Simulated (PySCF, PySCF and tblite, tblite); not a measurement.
# C6H10N2: a path driven as rotation about a bond, and NMR exchange, part 2 of 2

PySCF and tblite. Atoms count from 0. Earlier steps stand in the parts before.

### 7 Shieldings, saddle of leg 1: BHandHLYP/pcSseg-1

The job: settings as JSON, then the geometry in Å.

```
{"job": {"kind": "nmr", "xc": "BHandHLYP", "basis": "pcSseg-1", "pop": false}, "charge": 0, "multiplicity": 1}
C      1.545432    -0.189937    -0.995875
C      0.325184     0.391968    -0.346493
C      0.161820     1.802533    -0.132679
C      1.024025     2.347178     0.794711
N      1.614076     2.819791     1.674551
N     -0.585755    -0.447234     0.094489
C     -1.771627     0.036186     0.763092
C     -0.456944    -1.882207    -0.016635
H      1.278643    -0.790226    -1.866782
H      2.081229    -0.833110    -0.296589
H      2.211390     0.610049    -1.307123
H      0.020397     2.411095    -1.017555
H     -1.679259     1.127143     0.805482
H     -1.825138    -0.372051     1.772252
H     -2.663786    -0.251845     0.206041
H     -1.349253    -2.355059     0.386238
H     -0.341432    -2.185075    -1.059306
H      0.411000    -2.239200     0.542182
```

The program printed:

```text
coarse grid: 14840 points
cycle   1  E = -343.6420279680  dE =  1.447e+00  |g| = 6.091e-01  |ddm| = 3.730e+00
cycle   2  E = -343.6008559786  dE =  4.117e-02  |g| = 8.065e-01  |ddm| = 1.640e+00
cycle   3  E = -343.7462613825  dE = -1.454e-01  |g| = 1.380e-01  |ddm| = 9.204e-01
cycle   4  E = -343.7498916338  dE = -3.630e-03  |g| = 7.352e-02  |ddm| = 1.793e-01
cycle   5  E = -343.7510722224  dE = -1.181e-03  |g| = 1.950e-02  |ddm| = 7.189e-02
cycle   6  E = -343.7511517906  dE = -7.957e-05  |g| = 4.028e-03  |ddm| = 1.714e-02
cycle   7  E = -343.7511583212  dE = -6.531e-06  |g| = 1.703e-03  |ddm| = 7.314e-03
final grid: 142952 points
cycle   8  E = -343.7934229638  dE = -2.394e-05  |g| = 3.709e-03  |ddm| = 2.202e-02
cycle   9  E = -343.7934234072  dE = -4.434e-07  |g| = 3.879e-03  |ddm| = 5.786e-03
cycle  10  E = -343.7934267152  dE = -3.308e-06  |g| = 6.622e-04  |ddm| = 3.006e-03
cycle  11  E = -343.7934268572  dE = -1.420e-07  |g| = 2.759e-04  |ddm| = 8.475e-04
cycle  12  E = -343.7934269202  dE = -6.302e-08  |g| = 1.616e-04  |ddm| = 8.525e-04
cycle  13  E = -343.7934269425  dE = -2.226e-08  |g| = 6.926e-05  |ddm| = 4.065e-04
cycle  14  E = -343.7934269631  dE = -2.064e-08  |g| = 3.348e-05  |ddm| = 7.117e-04
cycle  15  E = -343.7934269676  dE = -4.507e-09  |g| = 1.427e-05  |ddm| = 3.893e-04
cycle  16  E = -343.7934269681  dE = -4.943e-10  |g| = 4.841e-06  |ddm| = 1.364e-04
converged SCF energy = -343.7934269681

GIAO shielding tensors (ppm)
atom      isotropic    diamagn.    paramagn.     s11        s22        s33       span
  0 C      153.748     250.865     -97.117    138.854    144.000    178.391     39.537
  1 C      -47.238     256.267    -303.505   -166.438    -94.931    119.655    286.093
  2 C      163.420     252.370     -88.950    134.912    168.174    187.175     52.263
  3 C       58.480     259.952    -201.472    -61.656    -45.242    282.338    343.994
  4 N      -22.187     342.674    -364.861   -245.994    -48.772    228.206    474.200
  5 N       48.849     334.809    -285.960   -138.466    100.404    184.609    323.075
  6 C      140.531     245.373    -104.843    118.693    125.085    177.814     59.121
  7 C      147.008     246.482     -99.475    128.573    133.213    179.238     50.665
  8 H       29.666      30.918      -1.252     24.994     29.789     34.214      9.220
  9 H       29.302      31.318      -2.016     25.285     28.960     33.661      8.376
 10 H       28.320      30.027      -1.707     23.905     29.017     32.038      8.132
 11 H       30.569      30.096       0.473     26.070     29.491     36.147     10.077
 12 H       23.302      28.657      -5.354     16.599     23.558     29.751     13.151
 13 H       29.031      30.422      -1.391     25.363     27.011     34.718      9.355
 14 H       29.183      29.918      -0.735     25.087     27.175     35.287     10.200
 15 H       28.422      29.917      -1.495     23.032     28.511     33.724     10.691
 16 H       28.736      30.624      -1.888     24.761     27.574     33.874      9.112
 17 H       28.639      30.887      -2.248     24.892     27.284     33.741      8.849
```

Wall time 57 s (1 thread of Intel Xeon Platinum 8259CL at 2.50GHz, shared host); peak memory 0.87 GiB.

Key values: HOMO -5.48 eV, LUMO -0.69 eV; dipole 10.36 D.

### 8 Shieldings, end: BHandHLYP/pcSseg-1

The job: settings as JSON, then the geometry in Å.

```
{"job": {"kind": "nmr", "xc": "BHandHLYP", "basis": "pcSseg-1", "pop": false}, "charge": 0, "multiplicity": 1}
C      1.703632    -0.212059    -0.489221
C      0.411747     0.343498     0.032232
C      0.325793     1.660010     0.352361
C      1.407993     2.531964     0.235957
N      2.279609     3.278922     0.144759
N     -0.628574    -0.524911     0.194330
C     -1.920177    -0.016184     0.591254
C     -0.601526    -1.840109    -0.398044
H      1.572495    -0.635653    -1.484296
H      2.085701    -0.990471     0.170630
H      2.444279     0.580932    -0.546548
H     -0.579418     2.119110     0.717027
H     -2.337580     0.669719    -0.154646
H     -1.837868     0.510973     1.543460
H     -2.611387    -0.845454     0.722013
H     -1.383881    -2.449675     0.051666
H     -0.770010    -1.808544    -1.481722
H      0.351845    -2.329255    -0.208733
```

The program printed:

```text
coarse grid: 14840 points
cycle   1  E = -343.7492427401  dE =  1.367e+00  |g| = 5.063e-01  |ddm| = 3.804e+00
cycle   2  E = -343.7004189182  dE =  4.882e-02  |g| = 7.460e-01  |ddm| = 1.249e+00
cycle   3  E = -343.8246775530  dE = -1.243e-01  |g| = 8.116e-02  |ddm| = 7.666e-01
cycle   4  E = -343.8257509124  dE = -1.073e-03  |g| = 5.440e-02  |ddm| = 1.098e-01
cycle   5  E = -343.8264241910  dE = -6.733e-04  |g| = 1.471e-02  |ddm| = 5.465e-02
cycle   6  E = -343.8264729647  dE = -4.877e-05  |g| = 2.462e-03  |ddm| = 1.358e-02
cycle   7  E = -343.8264751263  dE = -2.162e-06  |g| = 9.137e-04  |ddm| = 3.834e-03
final grid: 142952 points
cycle   8  E = -343.8685069248  dE = -2.264e-05  |g| = 3.585e-03  |ddm| = 2.253e-02
cycle   9  E = -343.8685075739  dE = -6.491e-07  |g| = 3.309e-03  |ddm| = 5.876e-03
cycle  10  E = -343.8685101070  dE = -2.533e-06  |g| = 7.606e-04  |ddm| = 3.151e-03
cycle  11  E = -343.8685102264  dE = -1.194e-07  |g| = 2.337e-04  |ddm| = 7.139e-04
cycle  12  E = -343.8685102357  dE = -9.279e-09  |g| = 1.137e-04  |ddm| = 2.731e-04
cycle  13  E = -343.8685102386  dE = -2.917e-09  |g| = 1.797e-05  |ddm| = 9.079e-05
cycle  14  E = -343.8685102387  dE = -1.125e-10  |g| = 6.335e-06  |ddm| = 2.886e-05
converged SCF energy = -343.8685102387

GIAO shielding tensors (ppm)
atom      isotropic    diamagn.    paramagn.     s11        s22        s33       span
  0 C      165.588     248.058     -82.469    158.081    159.456    179.228     21.147
  1 C       14.155     254.951    -240.797    -99.694      4.815    137.343    237.037
  2 C      118.159     255.587    -137.428     53.205    142.500    158.771    105.566
  3 C       61.278     259.089    -197.811    -57.839    -56.084    297.758    355.596
  4 N      -47.275     342.026    -389.301   -223.976   -138.529    220.680    444.656
  5 N      180.039     332.661    -152.622    101.859    193.609    244.649    142.790
  6 C      145.843     245.170     -99.327    122.191    132.223    183.113     60.921
  7 C      145.165     244.710     -99.545    118.157    135.436    181.902     63.745
  8 H       30.120      30.744      -0.624     25.786     29.074     35.499      9.713
  9 H       29.961      30.551      -0.590     25.632     28.375     35.877     10.245
 10 H       28.702      30.920      -2.219     23.015     28.988     34.103     11.088
 11 H       28.341      32.169      -3.828     22.812     29.017     33.194     10.382
 12 H       29.269      30.561      -1.291     25.770     26.658     35.381      9.611
 13 H       28.894      30.689      -1.795     24.791     26.958     34.933     10.142
 14 H       29.339      30.439      -1.099     24.552     28.455     35.012     10.460
 15 H       29.336      30.450      -1.115     24.669     28.114     35.224     10.554
 16 H       28.910      30.333      -1.423     25.044     26.055     35.632     10.588
 17 H       28.536      30.926      -2.389     23.387     28.452     33.770     10.383
```

Run time: 50 s. Hardware: 1 thread of Intel Xeon Platinum 8259CL at 2.50GHz, shared host; peak memory 0.78 GiB.

Key values: HOMO -7.07 eV, LUMO 0.81 eV; dipole 7.19 D.

### 9 Kinetics and line shapes

The job: settings as JSON, then the geometry in Å.

```
{"job": {"smiles": "C/C(=C/C#N)N(C)C", "charge": 0, "mult": 1, "motion": "rotation", "what": "push-pull alkene", "atoms": [1, 2], "drives": [{"terms": [["t", [0, 1, 2, 3], 0.25], ["t", [0, 1, 2, 11], 0.25], ["t", [5, 1, 2, 3], 0.25], ["t", [5, 1, 2, 11], 0.25]], "by": 180, "n": 12}], "study": "path", "level": {"kind": "nmr", "xc": "BHandHLYP", "basis": "pcSseg-1"}, "fields": [300, 700, 800], "first": 4, "seed": 369, "kind": "path"}, "charge": 0, "multiplicity": 1}
C      1.516015    -0.280594    -1.291703
C      0.567047     0.347932    -0.310942
C      0.754072     1.653358     0.019557
C      0.073789     2.423615     0.960713
N     -0.415962     3.126032     1.732358
N     -0.425885    -0.442096     0.172475
C     -1.528993     0.114582     0.917072
C     -0.467502    -1.862629    -0.071722
H      0.973754    -0.817640    -2.067878
H      2.183425    -0.982852    -0.791630
H      2.129328     0.482308    -1.762396
H      1.558159     2.191621    -0.463926
H     -1.816479     1.079645     0.499880
H     -1.273786     0.262493     1.970506
H     -2.383655    -0.556887     0.851237
H     -1.014533    -2.344953     0.737357
H     -0.971165    -2.098841    -1.016955
H      0.533613    -2.288777    -0.095660
```

The program printed:

```text
stationary points (kcal/mol above the start)
  n  kind          group   xTB      DFT    lowest mode
  0  minimum      C1       0.00     0.00      40.6
  1  saddle       C1      44.36    43.91   -1688.6
  2  minimum      C1      -0.94    -3.15      57.5

GFN2-xTB energies: T/K, barrier G, reaction G (kcal/mol), k forward, k back (1/s)
 150.00    41.89    -0.85   2.94e-49   1.67e-50
 200.00    41.93    -0.83   6.38e-34   7.84e-35
 250.00    41.97    -0.81   1.06e-24   2.08e-25
 298.15    42.02    -0.79   9.89e-19   2.61e-19
 350.00    42.07    -0.76   3.95e-14   1.31e-14
 400.00    42.11    -0.74   8.14e-11    3.2e-11
 500.00    42.22    -0.70   3.67e-06   1.82e-06

BHandHLYP/pcSseg-1 + D3(BJ) energies: T/K, barrier G, reaction G (kcal/mol), k forward, k back (1/s)
 150.00    41.43    -3.07   1.34e-48   4.44e-53
 200.00    41.48    -3.05   1.98e-33   9.17e-37
 250.00    41.52    -3.03   2.63e-24   5.91e-27
 298.15    41.57    -3.01   2.12e-18   1.32e-20
 350.00    41.61    -2.98   7.55e-14   1.04e-15
 400.00    41.66    -2.96   1.44e-10   3.46e-12
 500.00    41.77    -2.91   5.77e-06   3.07e-07
```

Barriers by level (kcal/mol; entropies in cal/(mol K)). Zero-point and thermal terms come from xTB in every row. ΔG‡ leaves symmetry out; the rate counts one path; effective ΔG‡, where given, is the barrier that would give that rate by Eyring's equation alone:

```
                      level    ΔE‡  with zero-point    ΔH‡   ΔS‡  ΔG‡ (298 K)  ΔE of reaction  k at 298 K (1/s)  effective ΔG‡
                   GFN2-xTB  44.36            41.83  41.73  -1.0        42.02           -0.94           9.9e-19          42.02
BHandHLYP/pcSseg-1 + D3(BJ)  43.91            41.38  41.28  -1.0        41.57           -3.16           2.1e-18          41.57
```

Sites that the driver pairs across this motion, and where their lines would merge (no couplings; faster rotations or exchange between molecules can average them sooner):

```csv
nucleus,sites: shielding (ppm),proton frequency (MHz),spread (Hz),coalescence (K),lines at 298 K
13C,C2: 121.6; C2 (end): 118.2,800,699,not given,–
13C,C0: 162.5; C0 (end): 165.6,800,619,not given,–
13C,C1: 17.2; C1 (end): 14.2,800,620,not given,–
1H,"H12, H13, H14: 28.41; H12, H13, H14 (end): 29.17",800,603,not given,–
13C,C6: 143.2; C6 (end): 145.8,800,540,not given,–
13C,C3: 59.5; C3 (end): 61.3,800,362,not given,–
1H,"H8, H9, H10: 30.02; H8, H9, H10 (end): 29.59",800,344,not given,–
13C,C7: 146.7; C7 (end): 145.2,800,300,not given,–
```

A dash: the driver gave no coalescence for this row (it judged the minor form too scarce).

Rows that set an atom against itself at the end compare its shielding in the two forms.

### 10 Nudged elastic band

The job: settings as JSON, then the geometry in Å.

```
{"job": {"spring": 0.001, "climb": false, "steps": 60, "xc": "GFN2-xTB", "basis": "xTB", "kind": "neb"}, "charge": 0, "multiplicity": 1}
C      1.516015    -0.280594    -1.291703
C      0.567047     0.347932    -0.310942
C      0.754072     1.653358     0.019557
C      0.073789     2.423615     0.960713
N     -0.415962     3.126032     1.732358
N     -0.425885    -0.442096     0.172475
C     -1.528993     0.114582     0.917072
C     -0.467502    -1.862629    -0.071722
H      0.973754    -0.817640    -2.067878
H      2.183425    -0.982852    -0.791630
H      2.129328     0.482308    -1.762396
H      1.558159     2.191621    -0.463926
H     -1.816479     1.079645     0.499880
H     -1.273786     0.262493     1.970506
H     -2.383655    -0.556887     0.851237
H     -1.014533    -2.344953     0.737357
H     -0.971165    -2.098841    -1.016955
H      0.533613    -2.288777    -0.095660
```

The program printed:

```text
image   E - E0 / eV
  0       0.0000
  1       0.2806
  2       1.0621
  3       0.8497
  4       0.2312
  5       0.0299
  6      -0.0406
```

This input is unsound on purpose: springs far too weak.

The run did not converge, so its numbers are no properties of the molecule.

### 11 Results

The summary covers parts 1 to 2.

```
                               quantity                               value
  barrier (BHandHLYP/pcSseg-1 + D3(BJ))  ΔE‡ 43.9, ΔG‡(298 K) 41.6 kcal/mol
                     barrier (GFN2-xTB)                   ΔE‡ 44.4 kcal/mol
                          rate at 298 K                         2.1e-18 s⁻¹
                        end of the path        -3.2 kcal/mol from the start
stages that failed or stayed incomplete                                   2
```

**Reading.** The barrier is 43.9 kcal/mol at the DFT level (xTB: 44.4); with thermal terms and the count of paths the DFT value gives a rate of 2.1e-18 s⁻¹ at 298 K. An error of 1.4 kcal/mol changes that rate tenfold. A twisted double bond can be a diradical, which a closed-shell calculation places too high.
